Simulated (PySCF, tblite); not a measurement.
# C₃H₉Ge+: changes of charge, part 3 of 4

tblite 0.8.0 and PySCF 2.14.0. Atoms count from 0. The steps go on from the part before.

## Step 21: Single point (C3H9Ge radical): TPSS-D3(BJ)/ma-def2-TZVP

Geometry: PBE0-D3(BJ)/def2-SVP, that of another charge or spin state.

Job settings and geometry (Å):

```
{"job": {"kind": "sp", "xc": "TPSS", "basis": "ma-def2-TZVP", "d3": "d3bj", "grid": 3}, "charge": 0, "multiplicity": 2}
C     -1.374089     1.288086     0.085571
Ge     0.008761    -0.029695     0.092999
C      1.807305     0.541307     0.391984
C     -0.424032    -1.862854    -0.218157
H     -1.140905     2.054078    -0.673391
H     -1.383631     1.801674     1.062329
H     -2.360614     0.850105    -0.114286
H      2.099489     1.226096    -0.422961
H      2.506354    -0.304064     0.433443
H      1.853422     1.118364     1.330606
H     -0.755847    -1.962074    -1.267526
H      0.432010    -2.526524    -0.040657
H     -1.278495    -2.153995     0.414494
```

The program printed:

```text
final grid: 151272 points
cycle   1  E = -2196.6982606770  dE =  1.313e-02  |g| = 3.191e-01  |ddm| = 1.047e+00
cycle   2  E = -2196.6602224023  dE =  3.804e-02  |g| = 5.072e-01  |ddm| = 1.087e+00
cycle   3  E = -2196.7455673866  dE = -8.534e-02  |g| = 3.954e-02  |ddm| = 4.366e-01
cycle   4  E = -2196.7465491149  dE = -9.817e-04  |g| = 7.854e-03  |ddm| = 6.982e-02
cycle   5  E = -2196.7465625986  dE = -1.348e-05  |g| = 3.502e-03  |ddm| = 9.561e-03
cycle   6  E = -2196.7465688176  dE = -6.219e-06  |g| = 7.006e-04  |ddm| = 4.235e-03
cycle   7  E = -2196.7465691397  dE = -3.220e-07  |g| = 1.550e-04  |ddm| = 1.224e-03
cycle   8  E = -2196.7465691544  dE = -1.471e-08  |g| = 1.163e-04  |ddm| = 4.001e-04
cycle   9  E = -2196.7465691616  dE = -7.214e-09  |g| = 3.347e-05  |ddm| = 1.236e-04
converged SCF energy = -2196.7465691616
```

Wall time 76 s (1 thread of Arm Neoverse N1, shared host); peak memory 0.5 GiB.

## Step 22: Single point (C₃H₉Ge+): TPSS-D3(BJ)/ma-def2-TZVP

Geometry: PBE0-D3(BJ)/def2-SVP, that of another charge or spin state.

Job settings and geometry (Å):

```
{"job": {"kind": "sp", "xc": "TPSS", "basis": "ma-def2-TZVP", "d3": "d3bj", "grid": 3}, "charge": 1, "multiplicity": 1}
C     -1.286222     1.310885    -0.200903
Ge     0.227437     0.110115    -0.569896
C      1.683190     0.477076     0.700751
C     -0.357713    -1.758346    -0.380418
H     -1.007905     2.360128    -0.376897
H     -1.594962     1.204574     0.852769
H     -2.145440     1.065566    -0.841950
H      2.021217     1.520465     0.621755
H      2.542145    -0.184700     0.517921
H      1.323398     0.304285     1.729311
H     -1.177244    -1.984401    -1.078045
H      0.472528    -2.450865    -0.581743
H     -0.717026    -1.933395     0.647701
```

The program printed:

```text
coarse grid: 45208 points
cycle   1  E = -2196.3123031303  dE = -3.571e-01  |g| = 1.145e+00  |ddm| = 2.523e+00
cycle   2  E = -2195.8627607622  dE =  4.495e-01  |g| = 1.925e+00  |ddm| = 2.186e+00
cycle   3  E = -2196.4977179056  dE = -6.350e-01  |g| = 1.386e-01  |ddm| = 1.549e+00
cycle   4  E = -2196.5032771256  dE = -5.559e-03  |g| = 7.684e-02  |ddm| = 2.821e-01
cycle   5  E = -2196.5053008280  dE = -2.024e-03  |g| = 8.089e-03  |ddm| = 8.467e-02
cycle   6  E = -2196.5053133804  dE = -1.255e-05  |g| = 3.890e-03  |ddm| = 8.104e-03
cycle   7  E = -2196.5053170592  dE = -3.679e-06  |g| = 2.112e-04  |ddm| = 2.670e-03
final grid: 151272 points
cycle   8  E = -2196.5053269275  dE = -7.925e-08  |g| = 3.576e-04  |ddm| = 4.468e-03
cycle   9  E = -2196.5053268792  dE =  4.824e-08  |g| = 5.678e-04  |ddm| = 6.717e-04
cycle  10  E = -2196.5053269580  dE = -7.878e-08  |g| = 7.513e-05  |ddm| = 4.537e-04
cycle  11  E = -2196.5053269595  dE = -1.441e-09  |g| = 1.418e-05  |ddm| = 7.461e-05
converged SCF energy = -2196.5053269595
```

Wall time 47 s (1 thread of Arm Neoverse N1, shared host); peak memory 0.5 GiB.

## Step 23: Single point (C3H9Ge radical, [CH3][Ge]([CH3])[CH3]): TPSS-D3(BJ)/ma-def2-TZVP

Geometry: PBE0-D3(BJ)/def2-SVP.

Settings changed since step 22:

```diff
@@ -1,2 +1,2 @@
-{"job": {"kind": "sp", "xc": "TPSS", "basis": "ma-def2-TZVP", "d3": "d3bj", "grid": 3}, "charge": 1, "multiplicity": 1}
+{"job": {"kind": "sp", "xc": "TPSS", "basis": "ma-def2-TZVP", "d3": "d3bj", "grid": 3}, "charge": 0, "multiplicity": 2}
 C     -1.286222     1.310885    -0.200903
```

The program printed:

```text
final grid: 151272 points
cycle   1  E = -2196.7204348118  dE =  1.110e-02  |g| = 3.117e-01  |ddm| = 9.376e-01
cycle   2  E = -2196.6857221925  dE =  3.471e-02  |g| = 4.849e-01  |ddm| = 1.034e+00
cycle   3  E = -2196.7690554237  dE = -8.333e-02  |g| = 4.054e-02  |ddm| = 4.910e-01
cycle   4  E = -2196.7700432400  dE = -9.878e-04  |g| = 9.024e-03  |ddm| = 6.349e-02
cycle   5  E = -2196.7700623549  dE = -1.911e-05  |g| = 3.853e-03  |ddm| = 2.427e-02
cycle   6  E = -2196.7700702303  dE = -7.875e-06  |g| = 8.498e-04  |ddm| = 8.162e-03
cycle   7  E = -2196.7700706529  dE = -4.226e-07  |g| = 1.200e-04  |ddm| = 2.384e-03
cycle   8  E = -2196.7700706624  dE = -9.459e-09  |g| = 5.316e-05  |ddm| = 2.779e-04
converged SCF energy = -2196.7700706624
```

Run time: 71 s. Hardware: 1 thread of Arm Neoverse N1, shared host; peak memory 0.51 GiB.

## Step 24: Changes of charge: TPSS-D3(BJ)/ma-def2-TZVP

This step combines the energies above: geometries from PBE0-D3(BJ)/def2-SVP, zero-point and thermal terms from GFN2-xTB.

Job settings and geometry (Å):

```
{"job": {"kind": "rx", "dirs": [-1], "geom": {"xc": "PBE0", "basis": "def2-SVP", "d3": "d3bj", "grid": 1}, "level": {"xc": "TPSS", "basis": "ma-def2-TZVP", "d3": "d3bj", "grid": 3}}, "charge": 1, "multiplicity": 1}
C     -1.374089     1.288086     0.085571
Ge     0.008761    -0.029695     0.092999
C      1.807305     0.541307     0.391984
C     -0.424032    -1.862854    -0.218157
H     -1.140905     2.054078    -0.673391
H     -1.383631     1.801674     1.062329
H     -2.360614     0.850105    -0.114286
H      2.099489     1.226096    -0.422961
H      2.506354    -0.304064     0.433443
H      1.853422     1.118364     1.330606
H     -0.755847    -1.962074    -1.267526
H      0.432010    -2.526524    -0.040657
H     -1.278495    -2.153995     0.414494
```

Output (the driver's rows laid out field by field):

```text
ionisation and electron attachment, TPSS-D3(BJ)/ma-def2-TZVP // PBE0-D3(BJ)/def2-SVP

row 1
  change                  reduction
  charge                  0
  multiplicity            2
  vertical_ev             5.6748
  vertical_s2             0.755
  formula                 C3H9Ge
  smiles                  [CH3][Ge]([CH3])[CH3]
  kept                    yes
  pieces                  1
  point_group             C1
  adiabatic_electronic_ev 6.3143
  adiabatic_ev            6.2583
  free_energy_ev          6.2576
  s2                      0.752
  bonds_moved             1 3 1.909 1.967; 0 1 1.91 1.967; 1 2 1.911 1.967; 3 10 1.105 1.1
  spin_on                 1 Ge 0.843
  charge_moved            1 Ge -0.569
  vertical_back_ev        7.204
  relaxation_parent_ev    0.8898
  relaxation_ion_ev       0.6395
  reorganisation_ev       1.5293
```

It took 4 min on 1 thread of Arm Neoverse N1, shared host; peak memory 0.51 GiB.

Energy taken up on oxidation, or given off on reduction (eV; adiabatic with zero-point energy):

```
                    change                product  vertical  adiabatic  free energy  reorganisation  ⟨S²⟩
reduction (multiplicity 2)  [CH3][Ge]([CH3])[CH3]      5.67       6.26         6.26            1.53  0.75
```

On reduction to multiplicity 2 charge changes most on Ge1 (-0.57 e); the spin sits on Ge1 (0.84); the bond Ge1–C3 goes from 1.909 to 1.967 Å.

## Step 25: Single point (C₃H₉Ge+): wB97X-D3(BJ)/ma-def2-TZVP

Geometry: PBE0-D3(BJ)/def2-SVP.

Settings changed since step 24:

```diff
@@ -1,2 +1,2 @@
-{"job": {"kind": "rx", "dirs": [-1], "geom": {"xc": "PBE0", "basis": "def2-SVP", "d3": "d3bj", "grid": 1}, "level": {"xc": "TPSS", "basis": "ma-def2-TZVP", "d3": "d3bj", "grid": 3}}, "charge": 1, "multiplicity": 1}
+{"job": {"kind": "sp", "xc": "wB97X", "basis": "ma-def2-TZVP", "d3": "d3bj", "grid": 2}, "charge": 1, "multiplicity": 1}
 C     -1.374089     1.288086     0.085571
```

The program printed:

```text
coarse grid: 45208 points
cycle   1  E = -2196.4977473557  dE = -1.858e-01  |g| = 7.034e-01  |ddm| = 2.407e+00
cycle   2  E = -2196.5224131517  dE = -2.467e-02  |g| = 7.190e-01  |ddm| = 8.672e-01
cycle   3  E = -2196.5618133187  dE = -3.940e-02  |g| = 3.105e-02  |ddm| = 3.415e-01
cycle   4  E = -2196.5622052832  dE = -3.920e-04  |g| = 1.390e-02  |ddm| = 8.454e-02
cycle   5  E = -2196.5622648312  dE = -5.955e-05  |g| = 1.797e-03  |ddm| = 2.540e-02
cycle   6  E = -2196.5622672226  dE = -2.391e-06  |g| = 5.837e-04  |ddm| = 6.455e-03
final grid: 95016 points
cycle   7  E = -2196.5622478551  dE = -1.447e-07  |g| = 4.037e-04  |ddm| = 1.419e-03
cycle   8  E = -2196.5622478847  dE = -2.954e-08  |g| = 2.731e-04  |ddm| = 4.393e-04
cycle   9  E = -2196.5622478984  dE = -1.371e-08  |g| = 3.588e-05  |ddm| = 1.826e-04
cycle  10  E = -2196.5622478994  dE = -9.927e-10  |g| = 2.345e-05  |ddm| = 9.039e-05
converged SCF energy = -2196.5622478994
```

It took 18 s on 1 thread of Arm Neoverse N1, shared host; peak memory 0.8 GiB.

## Step 26: Single point (C3H9Ge radical): wB97X-D3(BJ)/ma-def2-TZVP

Geometry: PBE0-D3(BJ)/def2-SVP, that of another charge or spin state.

Settings changed since step 25:

```diff
@@ -1,2 +1,2 @@
-{"job": {"kind": "sp", "xc": "wB97X", "basis": "ma-def2-TZVP", "d3": "d3bj", "grid": 2}, "charge": 1, "multiplicity": 1}
+{"job": {"kind": "sp", "xc": "wB97X", "basis": "ma-def2-TZVP", "d3": "d3bj", "grid": 2}, "charge": 0, "multiplicity": 2}
 C     -1.374089     1.288086     0.085571
```

The program printed:

```text
final grid: 95016 points
cycle   1  E = -2196.7599968983  dE = -2.106e-02  |g| = 1.562e-01  |ddm| = 4.565e-01
cycle   2  E = -2196.7632066525  dE = -3.210e-03  |g| = 1.648e-01  |ddm| = 2.497e-01
cycle   3  E = -2196.7678817259  dE = -4.675e-03  |g| = 1.264e-02  |ddm| = 7.848e-02
cycle   4  E = -2196.7679901735  dE = -1.084e-04  |g| = 3.449e-03  |ddm| = 1.848e-02
cycle   5  E = -2196.7680131587  dE = -2.299e-05  |g| = 1.637e-03  |ddm| = 2.344e-02
cycle   6  E = -2196.7680164280  dE = -3.269e-06  |g| = 3.893e-04  |ddm| = 7.830e-03
cycle   7  E = -2196.7680168527  dE = -4.247e-07  |g| = 9.483e-05  |ddm| = 3.473e-03
cycle   8  E = -2196.7680168758  dE = -2.314e-08  |g| = 2.185e-05  |ddm| = 5.948e-04
cycle   9  E = -2196.7680168769  dE = -1.085e-09  |g| = 1.108e-05  |ddm| = 1.847e-04
converged SCF energy = -2196.7680168769
```

Run time: 30 s. Hardware: 1 thread of Arm Neoverse N1, shared host; peak memory 0.8 GiB.

## Step 27: Single point (C₃H₉Ge+): wB97X-D3(BJ)/ma-def2-TZVP

Geometry: PBE0-D3(BJ)/def2-SVP, that of another charge or spin state.

Job settings and geometry (Å):

```
{"job": {"kind": "sp", "xc": "wB97X", "basis": "ma-def2-TZVP", "d3": "d3bj", "grid": 2}, "charge": 1, "multiplicity": 1}
C     -1.286222     1.310885    -0.200903
Ge     0.227437     0.110115    -0.569896
C      1.683190     0.477076     0.700751
C     -0.357713    -1.758346    -0.380418
H     -1.007905     2.360128    -0.376897
H     -1.594962     1.204574     0.852769
H     -2.145440     1.065566    -0.841950
H      2.021217     1.520465     0.621755
H      2.542145    -0.184700     0.517921
H      1.323398     0.304285     1.729311
H     -1.177244    -1.984401    -1.078045
H      0.472528    -2.450865    -0.581743
H     -0.717026    -1.933395     0.647701
```

The program printed:

```text
coarse grid: 45208 points
cycle   1  E = -2196.4528813504  dE = -2.891e-01  |g| = 7.123e-01  |ddm| = 2.406e+00
cycle   2  E = -2196.4807706902  dE = -2.789e-02  |g| = 7.338e-01  |ddm| = 9.295e-01
cycle   3  E = -2196.5243581253  dE = -4.359e-02  |g| = 3.332e-02  |ddm| = 3.944e-01
cycle   4  E = -2196.5248343822  dE = -4.763e-04  |g| = 1.448e-02  |ddm| = 7.589e-02
cycle   5  E = -2196.5249112087  dE = -7.683e-05  |g| = 2.369e-03  |ddm| = 2.211e-02
cycle   6  E = -2196.5249162464  dE = -5.038e-06  |g| = 8.336e-04  |ddm| = 6.767e-03
final grid: 95016 points
cycle   7  E = -2196.5249173255  dE = -4.089e-07  |g| = 5.627e-04  |ddm| = 1.752e-03
cycle   8  E = -2196.5249174097  dE = -8.420e-08  |g| = 3.784e-04  |ddm| = 7.874e-04
cycle   9  E = -2196.5249174450  dE = -3.534e-08  |g| = 6.407e-05  |ddm| = 2.713e-04
cycle  10  E = -2196.5249174504  dE = -5.376e-09  |g| = 6.787e-06  |ddm| = 2.489e-04
converged SCF energy = -2196.5249174504
```

Wall time 18 s (1 thread of Arm Neoverse N1, shared host); peak memory 0.79 GiB.

## Step 28: Single point (C₃H₉Ge radical, [CH3][Ge]([CH3])[CH3]): wB97X-D3(BJ)/ma-def2-TZVP

Geometry: PBE0-D3(BJ)/def2-SVP.

Settings changed since step 27:

```diff
@@ -1,2 +1,2 @@
-{"job": {"kind": "sp", "xc": "wB97X", "basis": "ma-def2-TZVP", "d3": "d3bj", "grid": 2}, "charge": 1, "multiplicity": 1}
+{"job": {"kind": "sp", "xc": "wB97X", "basis": "ma-def2-TZVP", "d3": "d3bj", "grid": 2}, "charge": 0, "multiplicity": 2}
 C     -1.286222     1.310885    -0.200903
```

The program printed:

```text
final grid: 95016 points
cycle   1  E = -2196.7851276266  dE = -2.691e-02  |g| = 1.551e-01  |ddm| = 5.256e-01
cycle   2  E = -2196.7888320453  dE = -3.704e-03  |g| = 1.596e-01  |ddm| = 2.253e-01
cycle   3  E = -2196.7932183151  dE = -4.386e-03  |g| = 1.254e-02  |ddm| = 8.364e-02
cycle   4  E = -2196.7933323886  dE = -1.141e-04  |g| = 3.598e-03  |ddm| = 1.936e-02
cycle   5  E = -2196.7933560772  dE = -2.369e-05  |g| = 1.675e-03  |ddm| = 2.339e-02
cycle   6  E = -2196.7933588081  dE = -2.731e-06  |g| = 3.474e-04  |ddm| = 7.314e-03
cycle   7  E = -2196.7933591056  dE = -2.975e-07  |g| = 1.006e-04  |ddm| = 3.411e-03
cycle   8  E = -2196.7933591325  dE = -2.693e-08  |g| = 2.204e-05  |ddm| = 9.704e-04
cycle   9  E = -2196.7933591336  dE = -1.073e-09  |g| = 6.933e-06  |ddm| = 1.361e-04
converged SCF energy = -2196.7933591336
```

Run time: 30 s. Hardware: 1 thread of Arm Neoverse N1, shared host; peak memory 0.8 GiB.

## Step 29: Changes of charge: wB97X-D3(BJ)/ma-def2-TZVP

This step combines the energies above: geometries from PBE0-D3(BJ)/def2-SVP, zero-point and thermal terms from GFN2-xTB.

Job settings and geometry (Å):

```
{"job": {"kind": "rx", "dirs": [-1], "geom": {"xc": "PBE0", "basis": "def2-SVP", "d3": "d3bj", "grid": 1}, "level": {"xc": "wB97X", "basis": "ma-def2-TZVP", "d3": "d3bj"}}, "charge": 1, "multiplicity": 1}
C     -1.374089     1.288086     0.085571
Ge     0.008761    -0.029695     0.092999
C      1.807305     0.541307     0.391984
C     -0.424032    -1.862854    -0.218157
H     -1.140905     2.054078    -0.673391
H     -1.383631     1.801674     1.062329
H     -2.360614     0.850105    -0.114286
H      2.099489     1.226096    -0.422961
H      2.506354    -0.304064     0.433443
H      1.853422     1.118364     1.330606
H     -0.755847    -1.962074    -1.267526
H      0.432010    -2.526524    -0.040657
H     -1.278495    -2.153995     0.414494
```

Output (the driver's rows laid out field by field):

```text
ionisation and electron attachment, wB97X-D3(BJ)/ma-def2-TZVP // PBE0-D3(BJ)/def2-SVP

row 1
  change                  reduction
  charge                  0
  multiplicity            2
  vertical_ev             5.5993
  vertical_s2             0.754
  formula                 C3H9Ge
  smiles                  [CH3][Ge]([CH3])[CH3]
  kept                    yes
  pieces                  1
  point_group             C1
  adiabatic_electronic_ev 6.2889
  adiabatic_ev            6.2328
  free_energy_ev          6.2322
  s2                      0.751
  bonds_moved             1 3 1.909 1.967; 0 1 1.91 1.967; 1 2 1.911 1.967; 3 10 1.105 1.1
  spin_on                 1 Ge 0.836
  charge_moved            1 Ge -0.59
  vertical_back_ev        7.3047
  relaxation_parent_ev    1.0158
  relaxation_ion_ev       0.6896
  reorganisation_ev       1.7054
```

Run time: 96 s. Hardware: 1 thread of Arm Neoverse N1, shared host; peak memory 0.8 GiB.

Energy taken up on oxidation, or given off on reduction (eV; adiabatic with zero-point energy):

```csv
change,product,vertical,adiabatic,free energy,reorganisation,⟨S²⟩
reduction (multiplicity 2),[CH3][Ge]([CH3])[CH3],5.60,6.23,6.23,1.71,0.75
```

On reduction to multiplicity 2 charge changes most on Ge1 (-0.59 e); the spin sits on Ge1 (0.84); the bond Ge1–C3 goes from 1.909 to 1.967 Å.

## Step 30: Single point (C₃H₉Ge+): PBE0-D3(BJ)/pcseg-2

Geometry: PBE0-D3(BJ)/def2-SVP.

Settings changed since step 29:

```diff
@@ -1,2 +1,2 @@
-{"job": {"kind": "rx", "dirs": [-1], "geom": {"xc": "PBE0", "basis": "def2-SVP", "d3": "d3bj", "grid": 1}, "level": {"xc": "wB97X", "basis": "ma-def2-TZVP", "d3": "d3bj"}}, "charge": 1, "multiplicity": 1}
+{"job": {"kind": "sp", "xc": "PBE0", "basis": "pcseg-2", "d3": "d3bj", "grid": 2}, "charge": 1, "multiplicity": 1}
 C     -1.374089     1.288086     0.085571
```

The program printed:

```text
coarse grid: 45208 points
cycle   1  E = -2196.0729510905  dE = -3.074e-01  |g| = 7.179e-01  |ddm| = 2.486e+00
cycle   2  E = -2196.0458591147  dE =  2.709e-02  |g| = 8.008e-01  |ddm| = 1.121e+00
cycle   3  E = -2196.1617543120  dE = -1.159e-01  |g| = 2.289e-02  |ddm| = 5.915e-01
cycle   4  E = -2196.1618781309  dE = -1.238e-04  |g| = 9.489e-03  |ddm| = 3.555e-02
cycle   5  E = -2196.1619014312  dE = -2.330e-05  |g| = 9.395e-04  |ddm| = 9.092e-03
cycle   6  E = -2196.1619015964  dE = -1.653e-07  |g| = 4.438e-04  |ddm| = 1.079e-03
final grid: 95016 points
cycle   7  E = -2196.1618947017  dE = -1.771e-08  |g| = 4.948e-04  |ddm| = 1.785e-03
cycle   8  E = -2196.1618946752  dE =  2.651e-08  |g| = 5.938e-04  |ddm| = 7.730e-04
cycle   9  E = -2196.1618947643  dE = -8.912e-08  |g| = 4.624e-05  |ddm| = 4.170e-04
cycle  10  E = -2196.1618947649  dE = -5.712e-10  |g| = 4.082e-06  |ddm| = 3.604e-05
converged SCF energy = -2196.1618947649
```

It took 20 s on 1 thread of Arm Neoverse N1, shared host; peak memory 0.77 GiB.

## Step 31: Single point (C3H9Ge radical): PBE0-D3(BJ)/pcseg-2

Geometry: PBE0-D3(BJ)/def2-SVP, that of another charge or spin state.

Settings changed since step 30:

```diff
@@ -1,2 +1,2 @@
-{"job": {"kind": "sp", "xc": "PBE0", "basis": "pcseg-2", "d3": "d3bj", "grid": 2}, "charge": 1, "multiplicity": 1}
+{"job": {"kind": "sp", "xc": "PBE0", "basis": "pcseg-2", "d3": "d3bj", "grid": 2}, "charge": 0, "multiplicity": 2}
 C     -1.374089     1.288086     0.085571
```

The program printed:

```text
final grid: 95016 points
cycle   1  E = -2196.3462740474  dE = -7.236e-03  |g| = 2.227e-01  |ddm| = 6.183e-01
cycle   2  E = -2196.3453326153  dE =  9.414e-04  |g| = 2.513e-01  |ddm| = 5.129e-01
cycle   3  E = -2196.3710021857  dE = -2.567e-02  |g| = 1.180e-02  |ddm| = 2.248e-01
cycle   4  E = -2196.3710912884  dE = -8.910e-05  |g| = 2.375e-03  |ddm| = 1.583e-02
cycle   5  E = -2196.3710954310  dE = -4.143e-06  |g| = 1.006e-03  |ddm| = 5.800e-03
cycle   6  E = -2196.3710961432  dE = -7.122e-07  |g| = 4.783e-04  |ddm| = 2.003e-03
cycle   7  E = -2196.3710963284  dE = -1.852e-07  |g| = 7.904e-05  |ddm| = 9.591e-04
cycle   8  E = -2196.3710963359  dE = -7.486e-09  |g| = 3.236e-05  |ddm| = 2.084e-04
converged SCF energy = -2196.3710963359
```

Wall time 30 s (1 thread of Arm Neoverse N1, shared host); peak memory 0.74 GiB.

## Step 32: Single point (C3H9Ge+): PBE0-D3(BJ)/pcseg-2

Geometry: PBE0-D3(BJ)/def2-SVP, that of another charge or spin state.

Job settings and geometry (Å):

```
{"job": {"kind": "sp", "xc": "PBE0", "basis": "pcseg-2", "d3": "d3bj", "grid": 2}, "charge": 1, "multiplicity": 1}
C     -1.286222     1.310885    -0.200903
Ge     0.227437     0.110115    -0.569896
C      1.683190     0.477076     0.700751
C     -0.357713    -1.758346    -0.380418
H     -1.007905     2.360128    -0.376897
H     -1.594962     1.204574     0.852769
H     -2.145440     1.065566    -0.841950
H      2.021217     1.520465     0.621755
H      2.542145    -0.184700     0.517921
H      1.323398     0.304285     1.729311
H     -1.177244    -1.984401    -1.078045
H      0.472528    -2.450865    -0.581743
H     -0.717026    -1.933395     0.647701
```

The program printed:

```text
coarse grid: 45208 points
cycle   1  E = -2196.0200104342  dE = -3.736e-01  |g| = 7.424e-01  |ddm| = 2.477e+00
cycle   2  E = -2195.9521492676  dE =  6.786e-02  |g| = 9.130e-01  |ddm| = 1.248e+00
cycle   3  E = -2196.1243892645  dE = -1.722e-01  |g| = 5.552e-02  |ddm| = 7.080e-01
cycle   4  E = -2196.1252384534  dE = -8.492e-04  |g| = 2.300e-02  |ddm| = 7.071e-02
cycle   5  E = -2196.1253739306  dE = -1.355e-04  |g| = 2.888e-03  |ddm| = 1.855e-02
cycle   6  E = -2196.1253761892  dE = -2.259e-06  |g| = 1.008e-03  |ddm| = 3.142e-03
final grid: 95016 points
cycle   7  E = -2196.1254069796  dE = -8.837e-08  |g| = 9.823e-04  |ddm| = 2.634e-03
cycle   8  E = -2196.1254069932  dE = -1.365e-08  |g| = 9.818e-04  |ddm| = 1.374e-03
cycle   9  E = -2196.1254072245  dE = -2.313e-07  |g| = 5.150e-05  |ddm| = 6.658e-04
cycle  10  E = -2196.1254072254  dE = -8.595e-10  |g| = 1.235e-05  |ddm| = 5.690e-05
converged SCF energy = -2196.1254072254
```

It took 20 s on 1 thread of Arm Neoverse N1, shared host; peak memory 0.74 GiB.

## Step 33: Single point (C₃H₉Ge radical, [CH3][Ge]([CH3])[CH3]): PBE0-D3(BJ)/pcseg-2

Geometry: PBE0-D3(BJ)/def2-SVP.

Settings changed since step 32:

```diff
@@ -1,2 +1,2 @@
-{"job": {"kind": "sp", "xc": "PBE0", "basis": "pcseg-2", "d3": "d3bj", "grid": 2}, "charge": 1, "multiplicity": 1}
+{"job": {"kind": "sp", "xc": "PBE0", "basis": "pcseg-2", "d3": "d3bj", "grid": 2}, "charge": 0, "multiplicity": 2}
 C     -1.286222     1.310885    -0.200903
```

The program printed:

```text
final grid: 95016 points
cycle   1  E = -2196.3679121208  dE = -1.116e-02  |g| = 2.208e-01  |ddm| = 6.180e-01
cycle   2  E = -2196.3684790778  dE = -5.670e-04  |g| = 2.429e-01  |ddm| = 5.132e-01
cycle   3  E = -2196.3932894501  dE = -2.481e-02  |g| = 1.189e-02  |ddm| = 2.114e-01
cycle   4  E = -2196.3933806958  dE = -9.125e-05  |g| = 2.608e-03  |ddm| = 1.577e-02
cycle   5  E = -2196.3933845830  dE = -3.887e-06  |g| = 8.694e-04  |ddm| = 5.006e-03
cycle   6  E = -2196.3933850611  dE = -4.781e-07  |g| = 4.030e-04  |ddm| = 1.754e-03
cycle   7  E = -2196.3933851700  dE = -1.089e-07  |g| = 9.215e-05  |ddm| = 5.532e-04
cycle   8  E = -2196.3933851786  dE = -8.614e-09  |g| = 3.067e-05  |ddm| = 2.097e-04
converged SCF energy = -2196.3933851786
```

Wall time 32 s (1 thread of Arm Neoverse N1, shared host); peak memory 0.74 GiB.

(Continued in part 4 of 4.)
